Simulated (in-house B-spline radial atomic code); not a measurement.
# Rg⁵⁺: excited configurations, part 2 of 2

Wanted: excitation energies of Rg⁵⁺ as differences of total energies (ΔSCF).

Calculated with an in-house B-spline radial atomic code; Dirac-Coulomb Hartree-Fock. Wanted: excitation energies of Rg⁵⁺ as differences of total energies (ΔSCF). The steps go on from the part before.

### Step 5. [Xe] 4f14 5d10 5f14 6s2 6p5 6d5 7s1 9f1

Settings of the run:

```ini
Z = 111
electrons = 106.0
configuration = [Xe] 4f14 5d10 5f14 6s2 6p5 6d5 7s1 9f1
hamiltonian = dirac
method = hf
spin_polarised = False
nucleus = fermi
rms_radius = 6.0522139476378785
mass_number = 282
atomic_mass = 282.169343
speed_of_light = 137.035999084
```

From the record:

```text
status: converged
scf [iteration, energy, orbital gradient]:
  - [1, -46146.8825651, 3.85]
  - [2, -46159.1100023, 0.281]
  - [3, -46160.0324569, 0.126]
  - [4, -46160.1262596, 0.0516]
  - [5, -46160.1396665, 0.0116]
  - [6, -46160.1406838, 0.00116]
  - [7, -46160.1406976, 0.000597]
  - [8, -46160.1407039, 2.8e-05]
  - [9, -46160.1407039, 6.27e-07]
energy [hartree]: {"total": -46160.1407039, "kinetic": 65133.7209169, "nuclear": -126854.029228, "coulomb": 16219.1284962, "exact_exchange": -658.960889479}
breit [hartree]: {"gaunt": 85.56382, "retardation": -8.682395, "frequency_dependence": -2.450177}
qed [hartree]: {"uehling": -28.96385, "wichmann_kroll": 1.8209}
recoil [hartree]: 0.0438686
orbitals [hartree, bohr; first row names the columns]:
  - ["name", "occ", "eps", "<r>"]
  - ["1s1/2", 2.0, -6903.4584, 0.0099944]
  - ["2s1/2", 2.0, -1407.0051, 0.040982]
  - ["2p1/2", 2.0, -1367.9593, 0.031927]
  - ["2p3/2", 4.0, -989.23958, 0.0451]
  - ["3s1/2", 2.0, -381.91941, 0.10847]
  - ["3p1/2", 2.0, -363.28766, 0.10045]
  - ["3p3/2", 4.0, -271.30218, 0.12384]
  - ["3d3/2", 4.0, -242.61768, 0.10575]
  - ["3d5/2", 6.0, -226.79954, 0.11215]
  - ["4s1/2", 2.0, -112.49274, 0.23299]
  - ["4p1/2", 2.0, -103.42735, 0.22871]
  - ["4p3/2", 4.0, -77.09141, 0.2707]
  - ["4d3/2", 4.0, -63.037433, 0.26241]
  - ["4d5/2", 6.0, -58.719039, 0.27379]
  - ["5s1/2", 2.0, -31.747702, 0.46503]
  - ["5p1/2", 2.0, -27.664759, 0.47394]
  - ["5p3/2", 4.0, -20.264569, 0.55615]
  - ["4f5/2", 6.0, -40.289985, 0.25334]
  - ["4f7/2", 8.0, -39.040496, 0.25863]
  - ["5d3/2", 4.0, -14.251693, 0.58972]
  - ["5d5/2", 6.0, -13.173606, 0.61491]
  - ["5f5/2", 6.0, -5.9785933, 0.71405]
  - ["5f7/2", 8.0, -5.7568082, 0.73028]
  - ["6s1/2", 2.0, -8.2033932, 0.95102]
  - ["6p1/2", 1.6667, -6.6861813, 1.0101]
  - ["6p3/2", 3.3333, -5.0268489, 1.2104]
  - ["6d3/2", 2.0, -3.1510818, 1.4547]
  - ["6d5/2", 3.0, -3.0035828, 1.5228]
  - ["7s1/2", 1.0, -2.6881577, 1.9925]
  - ["9f5/2", 0.42857, -0.37999968, 10.897]
  - ["9f7/2", 0.57143, -0.37857208, 10.946]
sum_r [bohr^k]: {"-1": 1143.639, "1": 58.93539, "2": 178.3055}
energy_minus_base [hartree]: 4.62845997
```

Wall time 2 s (1 thread, shared host).

Radial density 4πr²n(r) and radial functions P(r) = rR(r):

| r (bohr) | 4πr²n | 6d5/2 | 7s1/2 | 9f7/2 |
| --- | --- | --- | --- | --- |
| 0.00189 | 123.2 | 0.0001 | 0.0861 | 0.0000 |
| 0.00318 | 172.1 | 0.0004 | 0.0919 | 0.0000 |
| 0.00536 | 199.6 | 0.0017 | 0.0761 | 0.0000 |
| 0.00904 | 183.6 | 0.0069 | 0.0218 | 0.0000 |
| 0.0152 | 168.6 | 0.0246 | -0.0695 | 0.0002 |
| 0.0257 | 215.6 | 0.0767 | -0.1302 | 0.0011 |
| 0.0433 | 201.5 | 0.1800 | -0.0210 | 0.0057 |
| 0.0729 | 209.9 | 0.2439 | 0.1758 | 0.0216 |
| 0.123 | 185.6 | -0.0017 | -0.0290 | 0.0535 |
| 0.207 | 177.5 | -0.3347 | -0.2071 | 0.0576 |
| 0.349 | 83.33 | 0.1736 | 0.3244 | -0.0352 |
| 0.588 | 67.58 | 0.3927 | -0.2199 | -0.0996 |
| 0.992 | 24.94 | -0.6558 | -0.2430 | 0.0440 |
| 1.67 | 6.545 | -0.8560 | 0.8211 | 0.1969 |
| 2.82 | 0.4601 | -0.2202 | 0.4744 | -0.0584 |
| 4.75 | 0.01216 | -0.0077 | 0.0296 | -0.1084 |
| 8.00 | 0.02892 | 0.0000 | 0.0001 | 0.1732 |
| 13.5 | 0.1287 | 0.0000 | 0.0000 | -0.3599 |
| 22.7 | 0.0001053 | 0.0000 | 0.0000 | -0.0104 |
| 38.3 | 2.970e-12 | 0.0000 | 0.0000 | 0.0000 |

Clear maxima of the radial density (full grid of the record): 0.0054, 0.033, 0.095, 0.21, 6.2, 14 bohr.

X-ray form factor of the spherical density:

| sinθ/λ (1/Å) | f (electrons) |
| --- | --- |
| 0 | 106.000 |
| 0.1 | 101.973 |
| 0.2 | 94.247 |
| 0.3 | 85.011 |
| 0.4 | 76.212 |
| 0.6 | 61.973 |
| 0.8 | 51.635 |
| 1 | 44.158 |
| 1.4 | 34.323 |
| 1.8 | 27.517 |
| 2.5 | 18.933 |
| 4 | 11.863 |
| 6 | 7.311 |

### Step 6. Configuration [Xe] 4f14 5d9 5f14 6s2 6p6 6d5 7s1 9d1

The settings differ from step 5 so:

```diff
@@ -2,3 +2,3 @@
 electrons = 106.0
-configuration = [Xe] 4f14 5d10 5f14 6s2 6p5 6d5 7s1 9f1
+configuration = [Xe] 4f14 5d9 5f14 6s2 6p6 6d5 7s1 9d1
 hamiltonian = dirac
```

From the record:

```text
status: converged
scf [iteration, energy, orbital gradient]:
  - [1, -46137.9807142, 3.83]
  - [2, -46151.2207657, 0.315]
  - [3, -46152.3878283, 0.131]
  - [4, -46152.4929968, 0.055]
  - [5, -46152.5077992, 0.0116]
  - [6, -46152.5088768, 0.00154]
  - [7, -46152.5089052, 0.000694]
  - [8, -46152.5089135, 3.95e-05]
  - [9, -46152.5089135, 6.64e-07]
energy [hartree]: {"total": -46152.5089135, "kinetic": 65129.322611, "nuclear": -126813.047167, "coulomb": 16188.6682675, "exact_exchange": -657.45262559}
breit [hartree]: {"gaunt": 85.56158, "retardation": -8.681528, "frequency_dependence": -2.451301}
qed [hartree]: {"uehling": -28.9661, "wichmann_kroll": 1.821057}
recoil [hartree]: 0.0438806
orbitals [hartree, bohr; first row names the columns]:
  - ["name", "occ", "eps", "<r>"]
  - ["1s1/2", 2.0, -6903.8545, 0.0099944]
  - ["2s1/2", 2.0, -1407.4253, 0.040982]
  - ["2p1/2", 2.0, -1368.3788, 0.031926]
  - ["2p3/2", 4.0, -989.65863, 0.0451]
  - ["3s1/2", 2.0, -382.30792, 0.10847]
  - ["3p1/2", 2.0, -363.68057, 0.10044]
  - ["3p3/2", 4.0, -271.68599, 0.12384]
  - ["3d3/2", 4.0, -243.00534, 0.10574]
  - ["3d5/2", 6.0, -227.18482, 0.11214]
  - ["4s1/2", 2.0, -112.8489, 0.23297]
  - ["4p1/2", 2.0, -103.78312, 0.22868]
  - ["4p3/2", 4.0, -77.441632, 0.27063]
  - ["4d3/2", 4.0, -63.379615, 0.26261]
  - ["4d5/2", 6.0, -59.059339, 0.27401]
  - ["5s1/2", 2.0, -32.018325, 0.46413]
  - ["5p1/2", 2.0, -27.914396, 0.47251]
  - ["5p3/2", 4.0, -20.468101, 0.55384]
  - ["4f5/2", 6.0, -40.640452, 0.25321]
  - ["4f7/2", 8.0, -39.390221, 0.2585]
  - ["5d3/2", 3.6, -14.487887, 0.58689]
  - ["5d5/2", 5.4, -13.399412, 0.61143]
  - ["5f5/2", 6.0, -6.1416683, 0.70689]
  - ["5f7/2", 8.0, -5.9121366, 0.72246]
  - ["6s1/2", 2.0, -8.3582255, 0.946]
  - ["6p1/2", 2.0, -6.7824245, 1.0026]
  - ["6p3/2", 4.0, -5.0732989, 1.2002]
  - ["6d3/2", 2.0, -3.1808317, 1.4349]
  - ["6d5/2", 3.0, -3.0305319, 1.5027]
  - ["7s1/2", 1.0, -2.6826242, 1.9784]
  - ["9d3/2", 0.4, -0.51751783, 8.3132]
  - ["9d5/2", 0.6, -0.50879686, 8.4636]
sum_r [bohr^k]: {"-1": 1143.27, "1": 56.62488, "2": 122.9977}
energy_minus_base [hartree]: 12.2602503
```

It took 1.9 s on 1 thread, shared host.

### Step 7. Configuration [Rn] 5f14 6d4 7s1 11f1

The settings differ from step 6 so:

```diff
@@ -2,3 +2,3 @@
 electrons = 106.0
-configuration = [Xe] 4f14 5d9 5f14 6s2 6p6 6d5 7s1 9d1
+configuration = [Rn] 5f14 6d4 7s1 11f1
 hamiltonian = dirac
```

From the record:

```text
status: converged
scf [iteration, energy, orbital gradient]:
  - [1, -46149.8227693, 3.84]
  - [2, -46161.5255996, 0.285]
  - [3, -46162.2978524, 0.125]
  - [4, -46162.3818672, 0.0513]
  - [5, -46162.3942139, 0.0113]
  - [6, -46162.3951185, 0.00107]
  - [7, -46162.3951294, 0.000522]
  - [8, -46162.3951344, 3.48e-05]
  - [9, -46162.3951344, 1.26e-06]
  - [10, -46162.3951344, 1.19e-07]
energy [hartree]: {"total": -46162.3951344, "kinetic": 65138.3135877, "nuclear": -126867.869257, "coulomb": 16226.9201232, "exact_exchange": -659.759588125}
breit [hartree]: {"gaunt": 85.57686, "retardation": -8.684007, "frequency_dependence": -2.450993}
qed [hartree]: {"uehling": -28.96457, "wichmann_kroll": 1.820962}
recoil [hartree]: 0.04386031
orbitals [hartree, bohr; first row names the columns]:
  - ["name", "occ", "eps", "<r>"]
  - ["1s1/2", 2.0, -6903.3459, 0.0099944]
  - ["2s1/2", 2.0, -1406.9178, 0.040983]
  - ["2p1/2", 2.0, -1367.8691, 0.031927]
  - ["2p3/2", 4.0, -989.15477, 0.0451]
  - ["3s1/2", 2.0, -381.84212, 0.10847]
  - ["3p1/2", 2.0, -363.21129, 0.10045]
  - ["3p3/2", 4.0, -271.22559, 0.12384]
  - ["3d3/2", 4.0, -242.5392, 0.10575]
  - ["3d5/2", 6.0, -226.72121, 0.11215]
  - ["4s1/2", 2.0, -112.41714, 0.23299]
  - ["4p1/2", 2.0, -103.35275, 0.2287]
  - ["4p3/2", 4.0, -77.016706, 0.27069]
  - ["4d3/2", 4.0, -62.959488, 0.26242]
  - ["4d5/2", 6.0, -58.640982, 0.2738]
  - ["5s1/2", 2.0, -31.676386, 0.465]
  - ["5p1/2", 2.0, -27.594153, 0.47362]
  - ["5p3/2", 4.0, -20.194802, 0.55564]
  - ["4f5/2", 6.0, -40.212379, 0.25334]
  - ["4f7/2", 8.0, -38.962709, 0.25863]
  - ["5d3/2", 4.0, -14.179709, 0.59042]
  - ["5d5/2", 6.0, -13.100364, 0.61559]
  - ["6s1/2", 2.0, -8.2108875, 0.95393]
  - ["6p1/2", 2.0, -6.6489701, 1.0125]
  - ["6p3/2", 4.0, -4.988818, 1.2158]
  - ["5f5/2", 6.0, -5.9146445, 0.71593]
  - ["5f7/2", 8.0, -5.6918154, 0.73242]
  - ["6d3/2", 1.6, -3.1623278, 1.4626]
  - ["6d5/2", 2.4, -3.0233614, 1.531]
  - ["7s1/2", 1.0, -2.7091629, 2.0036]
  - ["11f5/2", 0.42857, -0.22691672, 18.873]
  - ["11f7/2", 0.57143, -0.2262758, 18.933]
sum_r [bohr^k]: {"-1": 1143.764, "1": 66.67435, "2": 444.1115}
energy_minus_base [hartree]: 2.37402949
```

Wall time 2 s (1 thread, shared host).

### Step 8. Energies above the reference

The summary covers parts 1 to 2.

| net move | configuration | energy above the reference (eV) | largest <r> (bohr) |
| --- | --- | --- | --- |
| 6d → 11f | [Rn] 5f14 6d4 7s1 11f1 | 64.601 | 18.9 |
| 6p → 9f | [Xe] 4f14 5d10 5f14 6s2 6p5 6d5 7s1 9f1 | 125.95 | 10.9 |
| 6p → 8g | [Xe] 4f14 5d10 5f14 6s2 6p5 6d5 7s1 8g1 | 128.32 | 13.6 |
| 5d → 9s | [Xe] 4f14 5d9 5f14 6s2 6p6 6d5 7s1 9s1 | 326.79 | 5.99 |
| 5d → 10s | [Xe] 4f14 5d9 5f14 6s2 6p6 6d5 7s1 10s1 | 333.35 | 8.69 |
| 5d → 9d | [Xe] 4f14 5d9 5f14 6s2 6p6 6d5 7s1 9d1 | 333.62 | 8.46 |

Quantum defects of the promoted electron, δ = n − ζ/√(−2ε) with ζ = 6 and ε its orbital energy in hartree:

| promotion | δ |
| --- | --- |
| 6d → 11f | 2.086 |
| 6p → 9f | 2.110 |
| 6p → 8g | 0.149 |
| 5d → 9s | 4.215 |
| 5d → 10s | 4.168 |
| 5d → 9d | 3.072 |

**Reading.** The energies run from 64.601 eV (6d → 11f) to 333.62 eV (5d → 9d). 5 of them lie more than 2 % above the ionisation threshold that Koopmans' theorem gives (63.477 eV), where such states can decay by emitting an electron. Of those tabulated, the defect is largest for 9s (4.22) and least for 8g (0.15): low angular momentum penetrates the core, high angular momentum stays outside it. Two partly filled shells share a symmetry and can mix in the average, which may lower the energy, for: 5d → 9s; 5d → 10s; 5d → 9d. These are averages over configurations, without correlation, not spectroscopic levels.
